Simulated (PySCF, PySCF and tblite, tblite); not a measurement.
# C₅H₈O₂: conformers and averaged spectra, part 2 of 3

PySCF and tblite. Atoms count from 0.

## Step 10: Shieldings, conformer 2: WP04/pcSseg-1 in chloroform

What the job is given:

```
{"job": {"xc": "WP04", "basis": "pcSseg-1", "solvent": "chloroform", "kind": "nmr", "pop": false}, "charge": 0, "multiplicity": 1}
C      3.197093    -0.404839    -0.327064
C      2.001659    -0.526870     0.252739
C      0.809938     0.133295    -0.334038
O      0.814108     0.812598    -1.329877
O     -0.279968    -0.132086     0.400302
C     -1.525191     0.431128    -0.006480
C     -2.147018     1.165469     1.156253
H      4.087803    -0.882321     0.086910
H      3.298835     0.186696    -1.241671
H      1.845524    -1.106778     1.165753
H     -1.349772     1.091778    -0.867564
H     -2.164459    -0.403725    -0.336412
H     -2.276199     0.498915     2.021795
H     -1.518722     2.013679     1.464960
H     -3.135361     1.555577     0.871629
```

What it wrote:

```text
coarse grid: 12568 points
cycle   1  E = -353.2166933054  dE =  8.919e-01  |g| = 1.272e+00  |ddm| = 3.435e+00
cycle   2  E = -352.5681933028  dE =  6.485e-01  |g| = 2.205e+00  |ddm| = 2.420e+00
cycle   3  E = -353.4614740387  dE = -8.933e-01  |g| = 4.553e-01  |ddm| = 1.918e+00
cycle   4  E = -353.4992251142  dE = -3.775e-02  |g| = 1.623e-01  |ddm| = 3.637e-01
cycle   5  E = -353.5030192313  dE = -3.794e-03  |g| = 5.936e-02  |ddm| = 1.094e-01
cycle   6  E = -353.5037679098  dE = -7.487e-04  |g| = 8.518e-03  |ddm| = 4.080e-02
cycle   7  E = -353.5037819957  dE = -1.409e-05  |g| = 2.932e-03  |ddm| = 7.532e-03
cycle   8  E = -353.5037838604  dE = -1.865e-06  |g| = 5.735e-04  |ddm| = 2.668e-03
final grid: 121432 points
cycle   9  E = -353.5957249279  dE = -4.890e-05  |g| = 1.029e-02  |ddm| = 2.750e-02
cycle  10  E = -353.5956952320  dE =  2.970e-05  |g| = 1.630e-02  |ddm| = 1.544e-02
cycle  11  E = -353.5957460994  dE = -5.087e-05  |g| = 1.930e-03  |ddm| = 9.972e-03
cycle  12  E = -353.5957467877  dE = -6.883e-07  |g| = 3.755e-04  |ddm| = 1.303e-03
cycle  13  E = -353.5957467989  dE = -1.123e-08  |g| = 2.917e-04  |ddm| = 3.868e-04
cycle  14  E = -353.5957468144  dE = -1.554e-08  |g| = 5.643e-05  |ddm| = 1.968e-04
cycle  15  E = -353.5957468151  dE = -6.702e-10  |g| = 9.877e-06  |ddm| = 4.648e-05
converged SCF energy = -353.5957468151

GIAO shielding tensors (ppm)
atom      isotropic    diamagn.    paramagn.     s11        s22        s33       span
  0 C       30.212     253.333    -223.121    -96.165     28.094    158.707    254.872
  1 C       37.663     256.050    -218.388    -74.401     58.126    129.263    203.665
  2 C        0.586     252.564    -251.978    -94.704     39.903     56.559    151.264
  3 O      -40.163     407.243    -447.406   -277.181   -178.812    335.505    612.686
  4 O      102.348     407.455    -305.107    -67.161    169.373    204.832    271.993
  5 C      110.594     247.673    -137.079     71.638    107.391    152.754     81.116
  6 C      154.610     247.183     -92.573    139.684    153.691    170.454     30.770
  7 H       25.445      26.550      -1.105     22.807     25.155     28.374      5.567
  8 H       24.844      30.439      -5.595     21.478     24.112     28.942      7.464
  9 H       25.528      32.215      -6.686     23.474     23.665     29.446      5.972
 10 H       26.412      32.383      -5.971     21.871     28.444     28.923      7.052
 11 H       28.038      30.914      -2.875     23.465     27.592     33.059      9.595
 12 H       30.055      29.537       0.518     26.564     28.413     35.187      8.622
 13 H       30.385      30.362       0.023     26.871     28.995     35.288      8.418
 14 H       30.409      26.376       4.032     26.805     27.698     36.723      9.918
```

Wall time 16 s (1 thread of Intel Xeon at 2.60GHz, shared host); peak memory 1 GiB.

Key values: HOMO -9.30 eV, LUMO -3.52 eV; dipole 2.04 D.

## Step 11: Single-point energy, conformer 2: PBE0/def2-TZVP in chloroform

The job, as its differences from that of step 10:

```diff
@@ -1,2 +1,2 @@
-{"job": {"xc": "WP04", "basis": "pcSseg-1", "solvent": "chloroform", "kind": "nmr", "pop": false}, "charge": 0, "multiplicity": 1}
+{"job": {"xc": "PBE0", "basis": "def2-TZVP", "solvent": "chloroform", "kind": "sp"}, "charge": 0, "multiplicity": 1}
 C      3.197093    -0.404839    -0.327064
```

What it wrote:

```text
coarse grid: 12568 points
cycle   1  E = -345.3921147092  dE =  9.418e-01  |g| = 8.882e-01  |ddm| = 2.845e+00
cycle   2  E = -345.1262488862  dE =  2.659e-01  |g| = 1.507e+00  |ddm| = 1.999e+00
cycle   3  E = -345.5266513872  dE = -4.004e-01  |g| = 2.346e-01  |ddm| = 1.533e+00
cycle   4  E = -345.5363112471  dE = -9.660e-03  |g| = 8.075e-02  |ddm| = 1.804e-01
cycle   5  E = -345.5372852299  dE = -9.740e-04  |g| = 2.510e-02  |ddm| = 5.331e-02
cycle   6  E = -345.5374198482  dE = -1.346e-04  |g| = 3.953e-03  |ddm| = 1.572e-02
cycle   7  E = -345.5374228228  dE = -2.975e-06  |g| = 1.135e-03  |ddm| = 2.896e-03
final grid: 121432 points
cycle   8  E = -345.5261831380  dE = -4.988e-05  |g| = 1.235e-02  |ddm| = 5.603e-02
cycle   9  E = -345.5261499327  dE =  3.321e-05  |g| = 1.839e-02  |ddm| = 1.729e-02
cycle  10  E = -345.5262106277  dE = -6.069e-05  |g| = 1.800e-03  |ddm| = 1.177e-02
cycle  11  E = -345.5262111849  dE = -5.572e-07  |g| = 4.848e-04  |ddm| = 1.337e-03
cycle  12  E = -345.5262112171  dE = -3.221e-08  |g| = 2.344e-04  |ddm| = 3.930e-04
cycle  13  E = -345.5262112278  dE = -1.070e-08  |g| = 3.163e-05  |ddm| = 1.508e-04
cycle  14  E = -345.5262112280  dE = -2.007e-10  |g| = 9.073e-06  |ddm| = 3.020e-05
converged SCF energy = -345.5262112280
```

Run time: 18 s. Hardware: 1 thread of Intel Xeon at 2.60GHz, shared host; peak memory 1 GiB.

In short: HOMO -8.22 eV, LUMO -1.37 eV; dipole 2.10 D.

## Step 12: Shieldings, conformer 3: WP04/pcSseg-1 in chloroform

What the job is given:

```
{"job": {"xc": "WP04", "basis": "pcSseg-1", "solvent": "chloroform", "kind": "nmr", "pop": false}, "charge": 0, "multiplicity": 1}
C      2.556069    -0.675118     0.393733
C      2.077560     0.556549     0.206667
C      0.703828     0.855178    -0.260457
O      0.285893     1.975444    -0.421200
O     -0.019231    -0.248657    -0.487719
C     -1.359566    -0.061957    -0.937914
C     -2.307142     0.196306     0.211596
H      3.578957    -0.838475     0.742425
H      1.932431    -1.551647     0.202008
H      2.681159     1.449118     0.391635
H     -1.381667     0.770581    -1.657464
H     -1.611950    -0.994104    -1.462972
H     -2.253231    -0.613740     0.954172
H     -2.066053     1.148549     0.704822
H     -3.341343     0.255222    -0.159333
```

What it wrote:

```text
coarse grid: 12568 points
cycle   1  E = -353.2160332778  dE =  8.931e-01  |g| = 1.271e+00  |ddm| = 3.462e+00
cycle   2  E = -352.5841601873  dE =  6.319e-01  |g| = 2.182e+00  |ddm| = 2.310e+00
cycle   3  E = -353.4620228157  dE = -8.779e-01  |g| = 4.451e-01  |ddm| = 1.797e+00
cycle   4  E = -353.4986108273  dE = -3.659e-02  |g| = 1.566e-01  |ddm| = 3.650e-01
cycle   5  E = -353.5020727024  dE = -3.462e-03  |g| = 5.904e-02  |ddm| = 1.074e-01
cycle   6  E = -353.5027920173  dE = -7.193e-04  |g| = 9.440e-03  |ddm| = 4.129e-02
cycle   7  E = -353.5028080383  dE = -1.602e-05  |g| = 4.113e-03  |ddm| = 8.122e-03
cycle   8  E = -353.5028116554  dE = -3.617e-06  |g| = 1.362e-03  |ddm| = 3.104e-03
final grid: 121432 points
cycle   9  E = -353.5950352722  dE = -4.829e-05  |g| = 1.189e-02  |ddm| = 3.432e-02
cycle  10  E = -353.5949888454  dE =  4.643e-05  |g| = 1.933e-02  |ddm| = 1.923e-02
cycle  11  E = -353.5950640645  dE = -7.522e-05  |g| = 2.361e-03  |ddm| = 1.266e-02
cycle  12  E = -353.5950651565  dE = -1.092e-06  |g| = 5.329e-04  |ddm| = 1.637e-03
cycle  13  E = -353.5950651937  dE = -3.725e-08  |g| = 2.771e-04  |ddm| = 4.793e-04
cycle  14  E = -353.5950652079  dE = -1.414e-08  |g| = 5.957e-05  |ddm| = 1.986e-04
cycle  15  E = -353.5950652086  dE = -7.217e-10  |g| = 1.848e-05  |ddm| = 4.763e-05
converged SCF energy = -353.5950652086

GIAO shielding tensors (ppm)
atom      isotropic    diamagn.    paramagn.     s11        s22        s33       span
  0 C       31.603     256.464    -224.861    -94.487     31.720    157.576    252.063
  1 C       36.712     255.967    -219.255    -69.778     55.542    124.374    194.152
  2 C        0.919     254.247    -253.328    -94.515     34.955     62.318    156.834
  3 O      -82.247     407.526    -489.773   -331.532   -217.189    301.980    633.512
  4 O      118.805     408.785    -289.980    -55.237    181.893    229.759    284.996
  5 C      107.686     246.218    -138.532     67.853    104.266    150.939     83.086
  6 C      155.468     249.534     -94.066    138.070    157.558    170.776     32.706
  7 H       25.378      26.582      -1.204     23.019     25.050     28.066      5.047
  8 H       24.982      33.353      -8.371     21.908     23.798     29.241      7.333
  9 H       25.676      29.285      -3.609     23.764     24.594     28.670      4.906
 10 H       26.990      30.823      -3.833     23.592     26.856     30.523      6.931
 11 H       27.843      30.232      -2.389     23.105     27.843     32.581      9.476
 12 H       30.323      31.423      -1.100     26.826     28.662     35.482      8.656
 13 H       29.954      31.877      -1.924     25.696     30.075     34.090      8.393
 14 H       30.507      27.076       3.430     27.069     27.517     36.935      9.866
```

Run time: 16 s. Hardware: 1 thread of Intel Xeon at 2.60GHz, shared host; peak memory 1 GiB.

Key values: HOMO -9.27 eV, LUMO -3.55 eV; dipole 2.78 D.

## Step 13: Single-point energy, conformer 3: PBE0/def2-TZVP in chloroform

The job, as its differences from that of step 12:

```diff
@@ -1,2 +1,2 @@
-{"job": {"xc": "WP04", "basis": "pcSseg-1", "solvent": "chloroform", "kind": "nmr", "pop": false}, "charge": 0, "multiplicity": 1}
+{"job": {"xc": "PBE0", "basis": "def2-TZVP", "solvent": "chloroform", "kind": "sp"}, "charge": 0, "multiplicity": 1}
 C      2.556069    -0.675118     0.393733
```

What it wrote:

```text
coarse grid: 12568 points
cycle   1  E = -345.3917791175  dE =  9.437e-01  |g| = 8.868e-01  |ddm| = 2.851e+00
cycle   2  E = -345.1327897589  dE =  2.590e-01  |g| = 1.494e+00  |ddm| = 1.620e+00
cycle   3  E = -345.5262225954  dE = -3.934e-01  |g| = 2.310e-01  |ddm| = 1.184e+00
cycle   4  E = -345.5357143454  dE = -9.492e-03  |g| = 7.882e-02  |ddm| = 1.820e-01
cycle   5  E = -345.5366314043  dE = -9.171e-04  |g| = 2.506e-02  |ddm| = 5.266e-02
cycle   6  E = -345.5367625621  dE = -1.312e-04  |g| = 4.199e-03  |ddm| = 1.548e-02
cycle   7  E = -345.5367657837  dE = -3.222e-06  |g| = 1.461e-03  |ddm| = 3.245e-03
final grid: 121432 points
cycle   8  E = -345.5258811099  dE = -6.036e-05  |g| = 1.236e-02  |ddm| = 6.565e-02
cycle   9  E = -345.5258476198  dE =  3.349e-05  |g| = 1.844e-02  |ddm| = 1.612e-02
cycle  10  E = -345.5259088597  dE = -6.124e-05  |g| = 1.848e-03  |ddm| = 1.006e-02
cycle  11  E = -345.5259094569  dE = -5.971e-07  |g| = 4.864e-04  |ddm| = 1.248e-03
cycle  12  E = -345.5259094876  dE = -3.077e-08  |g| = 2.477e-04  |ddm| = 4.141e-04
cycle  13  E = -345.5259094994  dE = -1.177e-08  |g| = 3.542e-05  |ddm| = 1.763e-04
cycle  14  E = -345.5259094997  dE = -2.486e-10  |g| = 1.417e-05  |ddm| = 3.574e-05
converged SCF energy = -345.5259094997
```

Run time: 18 s. Hardware: 1 thread of Intel Xeon at 2.60GHz, shared host; peak memory 0.99 GiB.

In short: HOMO -8.17 eV, LUMO -1.38 eV; dipole 2.75 D.

## Step 14: Shieldings, conformer 4: WP04/pcSseg-1 in chloroform

What the job is given:

```
{"job": {"xc": "WP04", "basis": "pcSseg-1", "solvent": "chloroform", "kind": "nmr", "pop": false}, "charge": 0, "multiplicity": 1}
C      2.455951    -0.408741     1.340976
C      2.207816     0.499916     0.395352
C      0.865268     0.772764    -0.169659
O      0.665530     1.598729    -1.024510
O     -0.087720     0.003857     0.375235
C     -1.431986     0.175213    -0.066073
C     -2.335971     0.315235     1.134664
H      3.467869    -0.567349     1.721923
H      1.648937    -1.017044     1.756218
H      2.997909     1.120216    -0.035481
H     -1.478078     1.054263    -0.724328
H     -1.696622    -0.712574    -0.663145
H     -2.241135    -0.551464     1.805744
H     -2.091171     1.222764     1.707020
H     -3.385419     0.386612     0.810326
```

What it wrote:

```text
coarse grid: 12568 points
cycle   1  E = -353.2153307402  dE =  8.943e-01  |g| = 1.270e+00  |ddm| = 3.455e+00
cycle   2  E = -352.5846880126  dE =  6.306e-01  |g| = 2.182e+00  |ddm| = 2.331e+00
cycle   3  E = -353.4612841267  dE = -8.766e-01  |g| = 4.431e-01  |ddm| = 1.811e+00
cycle   4  E = -353.4973796807  dE = -3.610e-02  |g| = 1.581e-01  |ddm| = 3.655e-01
cycle   5  E = -353.5009559720  dE = -3.576e-03  |g| = 5.844e-02  |ddm| = 1.082e-01
cycle   6  E = -353.5016644085  dE = -7.084e-04  |g| = 9.268e-03  |ddm| = 4.061e-02
cycle   7  E = -353.5016796501  dE = -1.524e-05  |g| = 4.185e-03  |ddm| = 7.984e-03
cycle   8  E = -353.5016833938  dE = -3.744e-06  |g| = 1.375e-03  |ddm| = 3.142e-03
final grid: 121432 points
cycle   9  E = -353.5948242824  dE = -4.449e-05  |g| = 1.202e-02  |ddm| = 2.981e-02
cycle  10  E = -353.5947728231  dE =  5.146e-05  |g| = 2.004e-02  |ddm| = 1.979e-02
cycle  11  E = -353.5948531692  dE = -8.035e-05  |g| = 2.921e-03  |ddm| = 1.349e-02
cycle  12  E = -353.5948547618  dE = -1.593e-06  |g| = 6.120e-04  |ddm| = 1.931e-03
cycle  13  E = -353.5948548199  dE = -5.818e-08  |g| = 2.254e-04  |ddm| = 5.048e-04
cycle  14  E = -353.5948548295  dE = -9.555e-09  |g| = 6.073e-05  |ddm| = 1.715e-04
cycle  15  E = -353.5948548303  dE = -7.817e-10  |g| = 1.755e-05  |ddm| = 4.818e-05
converged SCF energy = -353.5948548303

GIAO shielding tensors (ppm)
atom      isotropic    diamagn.    paramagn.     s11        s22        s33       span
  0 C       31.810     256.333    -224.524    -93.795     31.283    157.941    251.737
  1 C       36.741     256.058    -219.317    -69.835     55.557    124.502    194.337
  2 C        2.493     253.394    -250.902    -94.101     39.152     62.428    156.529
  3 O      -73.400     407.342    -480.741   -316.867   -207.918    304.585    621.452
  4 O      121.346     408.720    -287.374    -59.102    193.506    229.635    288.737
  5 C      110.809     247.867    -137.057     72.097    107.409    152.922     80.825
  6 C      154.670     247.329     -92.659    140.037    153.618    170.356     30.319
  7 H       25.386      26.204      -0.818     23.100     25.035     28.025      4.925
  8 H       24.961      33.562      -8.602     22.093     23.642     29.146      7.053
  9 H       25.663      29.024      -3.361     23.712     24.637     28.639      4.927
 10 H       26.468      32.379      -5.911     21.947     28.522     28.934      6.987
 11 H       28.038      31.898      -3.860     23.428     27.499     33.186      9.758
 12 H       30.004      30.123      -0.119     26.456     28.510     35.047      8.591
 13 H       30.345      29.915       0.430     26.895     28.822     35.317      8.422
 14 H       30.365      26.685       3.679     26.721     27.652     36.720      9.999
```

Run time: 16 s. Hardware: 1 thread of Intel Xeon at 2.60GHz, shared host; peak memory 1 GiB.

This run: HOMO -9.30 eV, LUMO -3.54 eV; dipole 2.96 D.

## Step 15: Single-point energy, conformer 4: PBE0/def2-TZVP in chloroform

The job, as its differences from that of step 14:

```diff
@@ -1,2 +1,2 @@
-{"job": {"xc": "WP04", "basis": "pcSseg-1", "solvent": "chloroform", "kind": "nmr", "pop": false}, "charge": 0, "multiplicity": 1}
+{"job": {"xc": "PBE0", "basis": "def2-TZVP", "solvent": "chloroform", "kind": "sp"}, "charge": 0, "multiplicity": 1}
 C      2.455951    -0.408741     1.340976
```

What it wrote:

```text
coarse grid: 12568 points
cycle   1  E = -345.3916261672  dE =  9.440e-01  |g| = 8.867e-01  |ddm| = 2.830e+00
cycle   2  E = -345.1337140726  dE =  2.579e-01  |g| = 1.492e+00  |ddm| = 1.830e+00
cycle   3  E = -345.5258442109  dE = -3.921e-01  |g| = 2.298e-01  |ddm| = 1.371e+00
cycle   4  E = -345.5352146208  dE = -9.370e-03  |g| = 7.950e-02  |ddm| = 1.850e-01
cycle   5  E = -345.5361578686  dE = -9.432e-04  |g| = 2.474e-02  |ddm| = 5.464e-02
cycle   6  E = -345.5362866455  dE = -1.288e-04  |g| = 4.120e-03  |ddm| = 1.526e-02
cycle   7  E = -345.5362897055  dE = -3.060e-06  |g| = 1.526e-03  |ddm| = 3.140e-03
final grid: 121432 points
cycle   8  E = -345.5252218103  dE = -5.474e-05  |g| = 1.248e-02  |ddm| = 6.355e-02
cycle   9  E = -345.5251859484  dE =  3.586e-05  |g| = 1.885e-02  |ddm| = 1.666e-02
cycle  10  E = -345.5252497338  dE = -6.379e-05  |g| = 2.029e-03  |ddm| = 1.114e-02
cycle  11  E = -345.5252504488  dE = -7.149e-07  |g| = 5.075e-04  |ddm| = 1.409e-03
cycle  12  E = -345.5252504836  dE = -3.485e-08  |g| = 2.283e-04  |ddm| = 4.128e-04
cycle  13  E = -345.5252504939  dE = -1.033e-08  |g| = 3.546e-05  |ddm| = 1.620e-04
cycle  14  E = -345.5252504942  dE = -2.549e-10  |g| = 1.280e-05  |ddm| = 3.753e-05
converged SCF energy = -345.5252504942
```

It took 18 s on 1 thread of Intel Xeon at 2.60GHz, shared host; peak memory 0.98 GiB.

In short: HOMO -8.20 eV, LUMO -1.38 eV; dipole 2.92 D.

## Step 16: Couplings, conformer 1: B3LYP/pcSseg-1+pcJ-1

What the job is given:

```
{"job": {"xc": "B3LYP", "basis": {"default": "pcSseg-1", "H": "pcJ-1"}, "nuclei": ["H", "F", "P", "Si", "B"], "kind": "j"}, "charge": 0, "multiplicity": 1}
C      3.033993     0.718813     0.006248
C      2.176480    -0.292945    -0.134199
C      0.725872    -0.084637     0.093982
O      0.213363     0.961142     0.408010
O      0.046640    -1.223480    -0.091903
C     -1.367131    -1.167959     0.090874
C     -2.072089    -0.678301    -1.153543
H      4.106938     0.589767    -0.155878
H      2.663025     1.707166     0.293549
H      2.493818    -1.299495    -0.417867
H     -1.660040    -2.197617     0.338567
H     -1.590469    -0.515878     0.948680
H     -3.162230    -0.719439    -1.008810
H     -1.795117     0.363140    -1.370963
H     -1.815338    -1.303889    -2.021599
```

What it wrote:

```text
coarse grid: 12568 points
cycle   1  E = -345.5230119316  dE =  9.208e-01  |g| = 9.656e-01  |ddm| = 3.071e+00
cycle   2  E = -345.0883960049  dE =  4.346e-01  |g| = 1.794e+00  |ddm| = 2.128e+00
cycle   3  E = -345.6715881379  dE = -5.832e-01  |g| = 3.570e-01  |ddm| = 1.672e+00
cycle   4  E = -345.6950265175  dE = -2.344e-02  |g| = 1.044e-01  |ddm| = 2.932e-01
cycle   5  E = -345.6965988277  dE = -1.572e-03  |g| = 3.624e-02  |ddm| = 7.184e-02
cycle   6  E = -345.6968914248  dE = -2.926e-04  |g| = 6.150e-03  |ddm| = 2.768e-02
cycle   7  E = -345.6968988109  dE = -7.386e-06  |g| = 2.184e-03  |ddm| = 5.902e-03
final grid: 121432 points
cycle   8  E = -345.7735426134  dE = -3.390e-05  |g| = 8.217e-03  |ddm| = 2.382e-02
cycle   9  E = -345.7735193810  dE =  2.323e-05  |g| = 1.317e-02  |ddm| = 1.483e-02
cycle  10  E = -345.7735571400  dE = -3.776e-05  |g| = 1.726e-03  |ddm| = 1.009e-02
cycle  11  E = -345.7735577372  dE = -5.972e-07  |g| = 3.570e-04  |ddm| = 1.271e-03
cycle  12  E = -345.7735577501  dE = -1.288e-08  |g| = 2.268e-04  |ddm| = 3.530e-04
cycle  13  E = -345.7735577600  dE = -9.924e-09  |g| = 4.535e-05  |ddm| = 1.738e-04
cycle  14  E = -345.7735577604  dE = -4.183e-10  |g| = 1.537e-05  |ddm| = 3.819e-05
converged SCF energy = -345.7735577604

Indirect spin-spin couplings (Hz)
  i      j    bonds     total        FC       PSO       DSO        SD
  7 H    8 H    2      2.502     2.715     3.270    -3.483         -
  7 H    9 H    3     11.241    11.664     0.275    -0.698         -
  7 H   11 H    6     -0.321    -0.134     0.802    -0.989         -
  8 H    9 H    3     18.313    19.218     2.225    -3.130         -
  8 H   10 H    6     -0.161     0.031     0.863    -1.056         -
  8 H   11 H    6     -0.216    -0.093     0.437    -0.560         -
  9 H   11 H    5     -0.157     0.057     1.074    -1.287         -
  9 H   12 H    6     -0.165    -0.010     0.844    -0.999         -
  9 H   13 H    6     -0.150    -0.021     0.555    -0.684         -
 10 H   11 H    2    -11.839   -11.724     1.896    -2.010         -
 10 H   12 H    3      2.643     2.739     0.373    -0.470         -
 10 H   13 H    3     15.871    16.311     2.359    -2.799         -
 10 H   14 H    3      4.819     4.936     0.416    -0.533         -
 11 H   12 H    3      2.014     2.085     0.342    -0.413         -
 11 H   13 H    3      5.790     5.854     0.092    -0.156         -
 11 H   14 H    3     15.199    15.619     2.335    -2.756         -
 12 H   13 H    2    -15.357   -15.237     2.319    -2.438         -
 12 H   14 H    2    -14.921   -14.787     2.414    -2.547         -
 13 H   14 H    2    -12.384   -12.272     2.280    -2.392         -
```

Run time: 20 s. Hardware: 1 thread of Intel Xeon at 2.60GHz, shared host; peak memory 0.89 GiB.

This run: HOMO -7.76 eV, LUMO -1.53 eV; dipole 1.51 D.

[end of part 2 of 3]
